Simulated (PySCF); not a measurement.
**AsSe: changing the method**

Aim: see what other levels and later steps give for AsSe.

The runs use PySCF 2.14.0; each script names its method and basis.

1 further run of the same task is left out (it didn't finish).

## 1. Starting geometry

AsSe: 2 atoms, charge 0, spin multiplicity 2.

Bond lengths: As1–Se2 2.405 Å.

## 2. The base run

The input, input.py:

```python
from pyscf import gto, scf
from pyscf.geomopt.geometric_solver import optimize

mol = gto.M(
    atom='As 0 0 0; Se 0 0 2.405',
    basis='sbkjc',
    ecp={'As': 'sbkjc', 'Se': 'sbkjc'},
    charge=0,
    spin=1,
    verbose=4,
)
mf = scf.ROHF(mol)
mf = mf.density_fit(auxbasis='def2-universal-jkfit')
mf.kernel()
mol_eq = optimize(mf, maxsteps=30)
print('optimised geometry (angstrom)')
print(mol_eq.tostring('raw'))
print('orbital energies (hartree):', mf.mo_energy[..., max(0, mol.nelec[1]-3):mol.nelec[0]+3].round(4))
```

On the command line:

```
$ OMP_NUM_THREADS=1 python input.py
```

Standard output:

```text
PySCF version 2.14.0

[INPUT] verbose = 4
[INPUT] num. atoms = 2
[INPUT] num. electrons = 11
[INPUT] charge = 0
[INPUT] spin (= nelec alpha-beta = 2S) = 1
[INPUT] symmetry False subgroup None
[INPUT] Mole.unit = angstrom
[INPUT] Symbol           X                Y                Z      unit          X                Y                Z       unit  Magmom
[INPUT]  1 As     0.000000000000   0.000000000000   0.000000000000 AA    0.000000000000   0.000000000000   0.000000000000 Bohr   0.0
[INPUT]  2 Se     0.000000000000   0.000000000000   2.405000000000 AA    0.000000000000   0.000000000000   4.544791329579 Bohr   0.0

nuclear repulsion = 6.60096312997921
number of shells = 8
number of NR pGTOs = 40
number of NR cGTOs = 16
basis = sbkjc
ecp = {'As': 'sbkjc', 'Se': 'sbkjc'}

******** <class 'pyscf.df.df_jk.DFROHF'> ********
method = DFROHF
initial guess = minao
damping factor = 0
level_shift factor = 0
DIIS = <class 'pyscf.scf.diis.CDIIS'>
diis_start_cycle = 1
diis_space = 8
diis_damp = 0
SCF conv_tol = 1e-09
SCF conv_tol_grad = None
SCF max_cycles = 50
direct_scf = False
num. doubly occ = 5  num. singly occ = 1
Set gradient conv threshold to 3.16228e-05
******** <class 'pyscf.df.df.DF'> ********
auxbasis = def2-universal-jkfit
init E= -14.4279040859025

WARN: HOMO -0.0544578815721348 >= LUMO -0.0544578815721341

cycle= 1 E= -15.0964651970115  delta_E= -0.669  |g|= 0.264  |ddm|= 1.71
  HOMO = -0.218095122707271  LUMO = -0.0993847773678583  gap/eV = 3.23027
cycle= 2 E= -15.0353683648747  delta_E= 0.0611  |g|= 0.446  |ddm|= 0.808
  HOMO = -0.19780447692703  LUMO = -0.0742433912032762  gap/eV = 3.36227
cycle= 3 E= -15.1454834428285  delta_E= -0.11  |g|= 0.0204  |ddm|= 0.457
  HOMO = -0.175603645144573  LUMO = -0.0593221757888963  gap/eV = 3.16418
cycle= 4 E= -15.1466208840368  delta_E= -0.00114  |g|= 0.0207  |ddm|= 0.0603
  HOMO = -0.175717647854186  LUMO = -0.0596951675941603  gap/eV = 3.15713
cycle= 5 E= -15.1479705438496  delta_E= -0.00135  |g|= 0.019  |ddm|= 0.0745
  HOMO = -0.178319107450187  LUMO = -0.0612691934230886  gap/eV = 3.18509
cycle= 6 E= -15.1496289172738  delta_E= -0.00166  |g|= 0.00519  |ddm|= 0.141
  HOMO = -0.179070933775215  LUMO = -0.0599602703982524  gap/eV = 3.24117
cycle= 7 E= -15.1492763149663  delta_E= 0.000353  |g|= 0.00828  |ddm|= 0.0608
  HOMO = -0.178639362158297  LUMO = -0.060163877021508  gap/eV = 3.22388
cycle= 8 E= -15.1495907707391  delta_E= -0.000314  |g|= 0.00523  |ddm|= 0.0346
  HOMO = -0.178629413634275  LUMO = -0.060520615067421  gap/eV = 3.21390
cycle= 9 E= -15.1497802164817  delta_E= -0.000189  |g|= 0.00136  |ddm|= 0.0455
  HOMO = -0.177933015984006  LUMO = -0.060533408193684  gap/eV = 3.19461
cycle= 10 E= -15.1497865946636  delta_E= -6.38e-06  |g|= 0.000234  |ddm|= 0.00727
  HOMO = -0.177816677408165  LUMO = -0.0605568116348043  gap/eV = 3.19080
cycle= 11 E= -15.1497869034913  delta_E= -3.09e-07  |g|= 5.03e-05  |ddm|= 0.00243
  HOMO = -0.17781988572256  LUMO = -0.0605529826383024  gap/eV = 3.19099
cycle= 12 E= -15.149786914603  delta_E= -1.11e-08  |g|= 1.71e-05  |ddm|= 0.000509
  HOMO = -0.177820687996302  LUMO = -0.0605522561870335  gap/eV = 3.19104
cycle= 13 E= -15.1497869156225  delta_E= -1.02e-09  |g|= 5.35e-06  |ddm|= 0.000155
  HOMO = -0.177821097588854  LUMO = -0.0605523835944208  gap/eV = 3.19104
cycle= 14 E= -15.1497869157307  delta_E= -1.08e-10  |g|= 1.79e-07  |ddm|= 3.52e-05
  HOMO = -0.177821131351866  LUMO = -0.0605524074135529  gap/eV = 3.19104
Extra cycle  E= -15.1497869157308  delta_E= -1.14e-13  |g|= 7.16e-08  |ddm|= 6.39e-07
converged SCF energy = -15.1497869157308
Create scanner for <class 'pyscf.df.grad.rohf.Gradients'>
Create scanner for <class 'pyscf.df.df_jk.DFROHF'>
input.py

Current date and time:

#|     Arguments passed to driver run_optimizer():      |#
logIni                    <dir>
maxiter                   30
----------------------------------------------------------
Custom engine selected.
Bonds will be generated from interatomic distances less than 1.20 times sum of covalent radii
6 internal coordinates being used (instead of 6 Cartesians)
Internal coordinate system (atoms numbered from 1):
Distance 1-2
Translation-X 1-2
Translation-Y 1-2
Translation-Z 1-2
Rotation-A 1-2
Rotation-B 1-2
Rotation-C 1-2
> ===== Optimization Info: ====
> Job type: Energy minimization
> Maximum number of optimization cycles: 30
> Initial / maximum trust radius (Angstrom): 0.100 / 0.300
> Convergence Criteria:
> Will converge when all 5 criteria are reached:
>  |Delta-E| < 1.00e-06
>  RMS-Grad  < 3.00e-04
>  Max-Grad  < 4.50e-04
>  RMS-Disp  < 1.20e-03
>  Max-Disp  < 1.80e-03
> === End Optimization Info ===

Geometry optimization cycle 1
Cartesian coordinates (Angstrom)
 Atom        New coordinates             dX        dY        dZ
  As   0.000000   0.000000   0.000000    0.000000  0.000000  0.000000
  Se   0.000000   0.000000   2.405000    0.000000  0.000000 -0.000000

WARN: Mole.unit (angstrom) is changed to Bohr

New geometry
   1 As     0.000000000000   0.000000000000   0.000000000000 AA    0.000000000000   0.000000000000   0.000000000000 Bohr
   2 Se     0.000000000000   0.000000000000   2.405000000000 AA    0.000000000000   0.000000000000   4.544791329579 Bohr

******** <class 'pyscf.scf.hf.DFROHF_Scanner'> ********
method = DFROHF_Scanner
initial guess = minao
damping factor = 0
level_shift factor = 0
DIIS = <class 'pyscf.scf.diis.CDIIS'>
diis_start_cycle = 1
diis_space = 8
diis_damp = 0
SCF conv_tol = 1e-09
SCF conv_tol_grad = None
SCF max_cycles = 50
direct_scf = False
num. doubly occ = 5  num. singly occ = 1
Set gradient conv threshold to 3.16228e-05
******** <class 'pyscf.df.df.DF'> ********
auxbasis = def2-universal-jkfit
init E= -15.1497869157308
  HOMO = -0.177821138215293  LUMO = -0.0605524089848345  gap/eV = 3.19104
cycle= 1 E= -15.1497869157308  delta_E= -2.49e-14  |g|= 7.57e-08  |ddm|= 3.35e-07
  HOMO = -0.177821120592682  LUMO = -0.0605524079165739  gap/eV = 3.19104
Extra cycle  E= -15.1497869157309  delta_E= -1.42e-14  |g|= 5.79e-08  |ddm|= 1.95e-07
converged SCF energy = -15.1497869157309

******** <class 'pyscf.grad.rhf.Gradients_Scanner'> for <class 'pyscf.scf.hf.DFROHF_Scanner'> ********
unit = Eh/Bohr
--------------- DFROHF_Scanner gradients ---------------
         x                y                z
0 As    -0.0000000000     0.0000000000    -0.0581003764
1 Se    -0.0000000000     0.0000000000     0.0581003764
----------------------------------------------
cycle 1: E = -15.1497869157  dE = -15.1498  norm(grad) = 0.0821663
Step    0 : Gradient = 5.810e-02/5.810e-02 (rms/max) Energy = -15.1497869157
Hessian Eigenvalues: 5.00000e-02 5.00000e-02 5.00000e-02 ... 5.00000e-02 5.00000e-02 1.14125e-01

Geometry optimization cycle 2
Cartesian coordinates (Angstrom)
 Atom        New coordinates             dX        dY        dZ
  As   0.000000  -0.000000   0.100000    0.000000 -0.000000  0.100000
  Se   0.000000  -0.000000   2.305000    0.000000 -0.000000 -0.100000
New geometry
   1 As     0.000000000000  -0.000000000000   0.100000000003 AA    0.000000000000  -0.000000000000   0.188972612463 Bohr
   2 Se     0.000000000000  -0.000000000000   2.304999999997 AA    0.000000000000  -0.000000000000   4.355818717116 Bohr

******** <class 'pyscf.scf.hf.DFROHF_Scanner'> ********
method = DFROHF_Scanner
initial guess = minao
damping factor = 0
level_shift factor = 0
DIIS = <class 'pyscf.scf.diis.CDIIS'>
diis_start_cycle = 1
diis_space = 8
diis_damp = 0
SCF conv_tol = 1e-09
SCF conv_tol_grad = None
SCF max_cycles = 50
direct_scf = False
num. doubly occ = 5  num. singly occ = 1
Set gradient conv threshold to 3.16228e-05
******** <class 'pyscf.df.df.DF'> ********
auxbasis = def2-universal-jkfit
init E= -15.2274876117561
  HOMO = -0.150695578304778  LUMO = -0.0234039612610201  gap/eV = 3.46378
cycle= 1 E= -15.1611810349172  delta_E= 0.0663  |g|= 0.037  |ddm|= 0.171
  HOMO = -0.165690194839033  LUMO = -0.0468173092722658  gap/eV = 3.23470
cycle= 2 E= -15.1621636233447  delta_E= -0.000983  |g|= 0.00788  |ddm|= 0.0783
  HOMO = -0.162067514204477  LUMO = -0.0430563295417925  gap/eV = 3.23846
cycle= 3 E= -15.1622805568902  delta_E= -0.000117  |g|= 0.00895  |ddm|= 0.0247
  HOMO = -0.160595017322709  LUMO = -0.0425993324452767  gap/eV = 3.21083
cycle= 4 E= -15.1623307736814  delta_E= -5.02e-05  |g|= 0.00339  |ddm|= 0.0104
  HOMO = -0.160515682715015  LUMO = -0.0430265845194884  gap/eV = 3.19704
cycle= 5 E= -15.1623689355963  delta_E= -3.82e-05  |g|= 0.0014  |ddm|= 0.0174
  HOMO = -0.160196519544121  LUMO = -0.0429620647521699  gap/eV = 3.19011
cycle= 6 E= -15.162374280208  delta_E= -5.34e-06  |g|= 0.000372  |ddm|= 0.00671
  HOMO = -0.160152938754257  LUMO = -0.0429497509756307  gap/eV = 3.18926
cycle= 7 E= -15.1623751383532  delta_E= -8.58e-07  |g|= 0.000138  |ddm|= 0.00279
  HOMO = -0.160161143544017  LUMO = -0.0429588678725588  gap/eV = 3.18924
cycle= 8 E= -15.1623752192113  delta_E= -8.09e-08  |g|= 1.16e-05  |ddm|= 0.00108
  HOMO = -0.16015950936747  LUMO = -0.0429554530765244  gap/eV = 3.18928
cycle= 9 E= -15.1623752199937  delta_E= -7.82e-10  |g|= 1.19e-06  |ddm|= 0.000118
  HOMO = -0.160159221552184  LUMO = -0.0429553529340172  gap/eV = 3.18928
Extra cycle  E= -15.1623752199964  delta_E= -2.7e-12  |g|= 5.24e-07  |ddm|= 3.17e-06
converged SCF energy = -15.1623752199964

******** <class 'pyscf.grad.rhf.Gradients_Scanner'> for <class 'pyscf.scf.hf.DFROHF_Scanner'> ********
unit = Eh/Bohr
--------------- DFROHF_Scanner gradients ---------------
         x                y                z
0 As     0.0000000000    -0.0000000000    -0.0000842780
1 Se    -0.0000000000    -0.0000000000     0.0000842780
----------------------------------------------
cycle 2: E = -15.16237522  dE = -0.0125883  norm(grad) = 0.000119187
Step    1 : Displace = 1.000e-01/1.000e-01 (rms/max) Trust = 1.000e-01 (=) Grad = 8.428e-05/8.428e-05 (rms/max) E (change) = -15.1623752200 (-1.259e-02) Quality = 0.912
Hessian Eigenvalues: 5.00000e-02 5.00000e-02 5.00000e-02 ... 5.00000e-02 5.00000e-02 1.53504e-01

Geometry optimization cycle 3
Cartesian coordinates (Angstrom)
 Atom        New coordinates             dX        dY        dZ
  As  -0.000000   0.000000   0.100145   -0.000000  0.000000  0.000145
  Se   0.000000  -0.000000   2.304855    0.000000  0.000000 -0.000145
New geometry
   1 As    -0.000000000000   0.000000000000   0.100145266530 AA   -0.000000000000   0.000000000000   0.189247126413 Bohr
   2 Se     0.000000000000  -0.000000000000   2.304854733470 AA    0.000000000000  -0.000000000000   4.355544203166 Bohr

******** <class 'pyscf.scf.hf.DFROHF_Scanner'> ********
method = DFROHF_Scanner
initial guess = minao
damping factor = 0
level_shift factor = 0
DIIS = <class 'pyscf.scf.diis.CDIIS'>
diis_start_cycle = 1
diis_space = 8
diis_damp = 0
SCF conv_tol = 1e-09
SCF conv_tol_grad = None
SCF max_cycles = 50
direct_scf = False
num. doubly occ = 5  num. singly occ = 1
Set gradient conv threshold to 3.16228e-05
******** <class 'pyscf.df.df.DF'> ********
auxbasis = def2-universal-jkfit
init E= -15.1624713879179
  HOMO = -0.160125644970063  LUMO = -0.0429029364567243  gap/eV = 3.18979
cycle= 1 E= -15.1623752288648  delta_E= 9.62e-05  |g|= 5.86e-05  |ddm|= 0.000302
  HOMO = -0.160137694778714  LUMO = -0.0429332365242293  gap/eV = 3.18930
cycle= 2 E= -15.162375230992  delta_E= -2.13e-09  |g|= 1.7e-05  |ddm|= 0.000121
  HOMO = -0.160134605933931  LUMO = -0.0429285730652404  gap/eV = 3.18934
cycle= 3 E= -15.1623752313303  delta_E= -3.38e-10  |g|= 1.8e-05  |ddm|= 4.47e-05
  HOMO = -0.160128727453451  LUMO = -0.0429267607176852  gap/eV = 3.18923
Extra cycle  E= -15.1623752314555  delta_E= -1.25e-10  |g|= 1.38e-05  |ddm|= 4.23e-05
converged SCF energy = -15.1623752314555

******** <class 'pyscf.grad.rhf.Gradients_Scanner'> for <class 'pyscf.scf.hf.DFROHF_Scanner'> ********
unit = Eh/Bohr
--------------- DFROHF_Scanner gradients ---------------
         x                y                z
0 As    -0.0000000000     0.0000000000     0.0000429862
1 Se     0.0000000000    -0.0000000000    -0.0000429862
----------------------------------------------
cycle 3: E = -15.1623752315  dE = -1.14592e-08  norm(grad) = 6.07916e-05
Step    2 : Displace = 1.453e-04/1.453e-04 (rms/max) Trust = 1.414e-01 (+) Grad = 4.299e-05/4.299e-05 (rms/max) E (change) = -15.1623752315 (-1.146e-08) Quality = 0.495
Hessian Eigenvalues: 5.00000e-02 5.00000e-02 5.00000e-02 ... 5.00000e-02 5.00000e-02 1.53504e-01
Converged! =D

    #| If this code has benefited your research, please support us by citing: |#
    #| Wang, L.-P.; Song, C.C. (2016) "Geometry optimization made simple with |#
    #| translation and rotation coordinates", J. Chem, Phys. 144, 214108.     |#
    #|                                     |#
optimised geometry (angstrom)
As         -0.00000000        0.00000000        0.10014527
Se          0.00000000       -0.00000000        2.30485473
orbital energies (hartree): [-0.4011 -0.3684 -0.3473 -0.1778 -0.0606  0.0528  0.2787]
```

Run time: 2.3 s. Hardware: 1 thread of Arm Neoverse V1, shared host; peak memory 0.15 GiB.

It gives: at the starting geometry E(SCF) = -15.149787 Eh, 14 cycles, optimised bond 2.205 Å in 3 steps; the optimisation lowers the energy by 0.343 eV.

The steps of the relaxation:

| step | energy from step 1 (hartree) |
| --- | --- |
| 1 | 0.000000 |
| 2 | -0.012588 |
| 3 | -0.012588 |

The bond:

| bond | before (Å) | after (Å) | change (Å) |
| --- | --- | --- | --- |
| As1–Se2 | 2.405 | 2.205 | -0.200 |

## 3. Stability test (UHF)

Run 1 changes step after the SCF: optimize → stability; SCF type: ROHF → UHF.

The input, input.py:

```python
from pyscf import gto, scf

mol = gto.M(
    atom='As 0 0 0; Se 0 0 2.405',
    basis='sbkjc',
    ecp={'As': 'sbkjc', 'Se': 'sbkjc'},
    charge=0,
    spin=1,
    verbose=4,
)
mf = scf.UHF(mol)
mf = mf.density_fit(auxbasis='def2-universal-jkfit')
mf.kernel()
mf.stability(internal=True, external=True)
mf.dip_moment()
print('orbital energies (hartree):', [e[max(0, n-3):n+3].round(4) for e, n in zip(mf.mo_energy, mol.nelec)])
```

On the command line:

```
$ OMP_NUM_THREADS=1 python input.py
```

Standard output:

```text
[... 20 set-up lines left out, the same as in an earlier log ...]
******** <class 'pyscf.df.df_jk.DFUHF'> ********
method = DFUHF
[... 11 set-up lines left out, the same as in an earlier log ...]
number electrons alpha = 6  beta = 5
[... 3 set-up lines left out, the same as in an earlier log ...]
init E= -14.4279040859025

[... the frontier-level lines of each cycle are left out ...]

cycle= 1 E= -15.0964651970115  delta_E= -0.669  |g|= 0.199  |ddm|= 1.71
cycle= 2 E= -15.0871480543834  delta_E= 0.00932  |g|= 0.25  |ddm|= 0.68
cycle= 3 E= -15.1482062705486  delta_E= -0.0611  |g|= 0.021  |ddm|= 0.336
cycle= 4 E= -15.1497425027041  delta_E= -0.00154  |g|= 0.0131  |ddm|= 0.0803
cycle= 5 E= -15.1509457090395  delta_E= -0.0012  |g|= 0.0136  |ddm|= 0.0555
cycle= 6 E= -15.1500132658855  delta_E= 0.000932  |g|= 0.0117  |ddm|= 0.0401
cycle= 7 E= -15.1491598901191  delta_E= 0.000853  |g|= 0.00766  |ddm|= 0.0825
cycle= 8 E= -15.1497123571329  delta_E= -0.000552  |g|= 0.00579  |ddm|= 0.0614
cycle= 9 E= -15.1502731980554  delta_E= -0.000561  |g|= 0.00766  |ddm|= 0.128
cycle= 10 E= -15.1502766326131  delta_E= -3.43e-06  |g|= 0.00291  |ddm|= 0.0568
cycle= 11 E= -15.1503823800409  delta_E= -0.000106  |g|= 0.00179  |ddm|= 0.0499
cycle= 12 E= -15.1503887961471  delta_E= -6.42e-06  |g|= 0.000689  |ddm|= 0.0116
cycle= 13 E= -15.1503894334368  delta_E= -6.37e-07  |g|= 0.000342  |ddm|= 0.00284
cycle= 14 E= -15.1503896439852  delta_E= -2.11e-07  |g|= 0.000339  |ddm|= 0.00601
cycle= 15 E= -15.1503901383528  delta_E= -4.94e-07  |g|= 0.000222  |ddm|= 0.00416
cycle= 16 E= -15.1503902530688  delta_E= -1.15e-07  |g|= 0.000105  |ddm|= 0.00232
cycle= 17 E= -15.150390294959  delta_E= -4.19e-08  |g|= 3.87e-06  |ddm|= 0.000783
cycle= 18 E= -15.1503902949303  delta_E= 2.86e-11  |g|= 2.78e-06  |ddm|= 4.17e-05
Extra cycle  E= -15.1503902949423  delta_E= -1.2e-11  |g|= 2.82e-06  |ddm|= 8.69e-06
converged SCF energy = -15.1503902949423  <S^2> = 0.7704147  2S+1 = 2.0203116
uhf_internal: lowest eigs of H = [-1.79462466e-01 -9.81546076e-03  1.27472529e-04]
<class 'pyscf.df.df_jk.DFUHF'> wavefunction has an internal instability
uhf_real2complex: lowest eigs of H = [0.00329333 0.01711457 0.04328227]
<class 'pyscf.df.df_jk.DFUHF'> wavefunction is stable in the real -> complex stability analysis
uhf_external: lowest eigs of H = [-9.46089343e-02  2.51026648e-05  5.23518797e-04]
<class 'pyscf.df.df_jk.DFUHF'> wavefunction has an UHF/UKS -> GHF/GKS instability
Dipole moment(X, Y, Z, Debye):  0.00000,  0.00000, -2.66361
orbital energies (hartree): [array([-0.4079, -0.3572, -0.3265, -0.0662,  0.0468,  0.2676]), array([-0.3949, -0.3444, -0.3389, -0.0542, -0.0095,  0.0595])]
```

Run time: 1.2 s. Hardware: 1 thread of Arm Neoverse V1, shared host.

Result: E(SCF) = -15.150390 Eh (-0.0164 eV from the base), ⟨S²⟩ = 0.770, μ = 2.66 D, internal unstable; real -> complex stable; UHF/UKS -> GHF/GKS unstable.

The bond length is a typed value, not an optimised one. A lower solution of the same kind exists, so this energy is an upper bound.

## 4. Population analysis

Run 2 changes step after the SCF: optimize → analyze.

The input, input.py:

```python
from pyscf import gto, scf

mol = gto.M(
    atom='As 0 0 0; Se 0 0 2.405',
    basis='sbkjc',
    ecp={'As': 'sbkjc', 'Se': 'sbkjc'},
    charge=0,
    spin=1,
    verbose=4,
)
mf = scf.ROHF(mol)
mf = mf.density_fit(auxbasis='def2-universal-jkfit')
mf.kernel()
mf.mulliken_pop()
mf.dip_moment()
print('orbital energies (hartree):', mf.mo_energy[..., max(0, mol.nelec[1]-3):mol.nelec[0]+3].round(4))
```

On the command line:

```
$ OMP_NUM_THREADS=1 python input.py
```

Standard output, cut to the lines that bear on the results:

```text
[lines on the frontier levels of each cycle are left out]
[... 37 set-up lines left out, the same as in an earlier log ...]
init E= -14.4279040859025

cycle= 1 E= -15.0964651970115  delta_E= -0.669  |g|= 0.264  |ddm|= 1.71
cycle= 2 E= -15.0353683648747  delta_E= 0.0611  |g|= 0.446  |ddm|= 0.808
cycle= 3 E= -15.1454834428285  delta_E= -0.11  |g|= 0.0204  |ddm|= 0.457
cycle= 4 E= -15.1466208840368  delta_E= -0.00114  |g|= 0.0207  |ddm|= 0.0603
cycle= 5 E= -15.1479705438496  delta_E= -0.00135  |g|= 0.019  |ddm|= 0.0745
cycle= 6 E= -15.1496289172738  delta_E= -0.00166  |g|= 0.00519  |ddm|= 0.141
cycle= 7 E= -15.1492763149663  delta_E= 0.000353  |g|= 0.00828  |ddm|= 0.0608
cycle= 8 E= -15.1495907707391  delta_E= -0.000314  |g|= 0.00523  |ddm|= 0.0346
cycle= 9 E= -15.1497802164817  delta_E= -0.000189  |g|= 0.00136  |ddm|= 0.0455
cycle= 10 E= -15.1497865946636  delta_E= -6.38e-06  |g|= 0.000234  |ddm|= 0.00727
cycle= 11 E= -15.1497869034913  delta_E= -3.09e-07  |g|= 5.03e-05  |ddm|= 0.00243
cycle= 12 E= -15.149786914603  delta_E= -1.11e-08  |g|= 1.71e-05  |ddm|= 0.000509
cycle= 13 E= -15.1497869156225  delta_E= -1.02e-09  |g|= 5.35e-06  |ddm|= 0.000155
cycle= 14 E= -15.1497869157307  delta_E= -1.08e-10  |g|= 1.79e-07  |ddm|= 3.52e-05
Extra cycle  E= -15.1497869157308  delta_E= -1.14e-13  |g|= 7.16e-08  |ddm|= 6.39e-07
converged SCF energy = -15.1497869157308
 ** Mulliken pop  **
pop of  0 As 4s           1.73493
pop of  0 As 5s           0.26115
pop of  0 As 4px          0.51374
pop of  0 As 4py          0.84430
pop of  0 As 4pz          0.93160
pop of  0 As 5px          0.19868
pop of  0 As 5py          0.20627
pop of  0 As 5pz          0.07063
pop of  1 Se 4s           1.75770
pop of  1 Se 5s           0.22980
pop of  1 Se 4px          1.00484
pop of  1 Se 4py          1.39131
pop of  1 Se 4pz          0.92454
pop of  1 Se 5px          0.38790
pop of  1 Se 5py          0.45295
pop of  1 Se 5pz          0.08964
 ** Mulliken atomic charges  **
charge of    0As =      0.23869
charge of    1Se =     -0.23869
Dipole moment(X, Y, Z, Debye):  0.00000,  0.00000, -2.69809
orbital energies (hartree): [-0.4011 -0.3684 -0.3473 -0.1778 -0.0606  0.0528  0.2787]
```

Wall time 0.67 s (1 thread of Arm Neoverse V1, shared host).

Result: E(SCF) = -15.149787 Eh (no change), 14 cycles, μ = 2.70 D.

The bond length is a typed value, not an optimised one.

(Continued in part 2 of 2.)
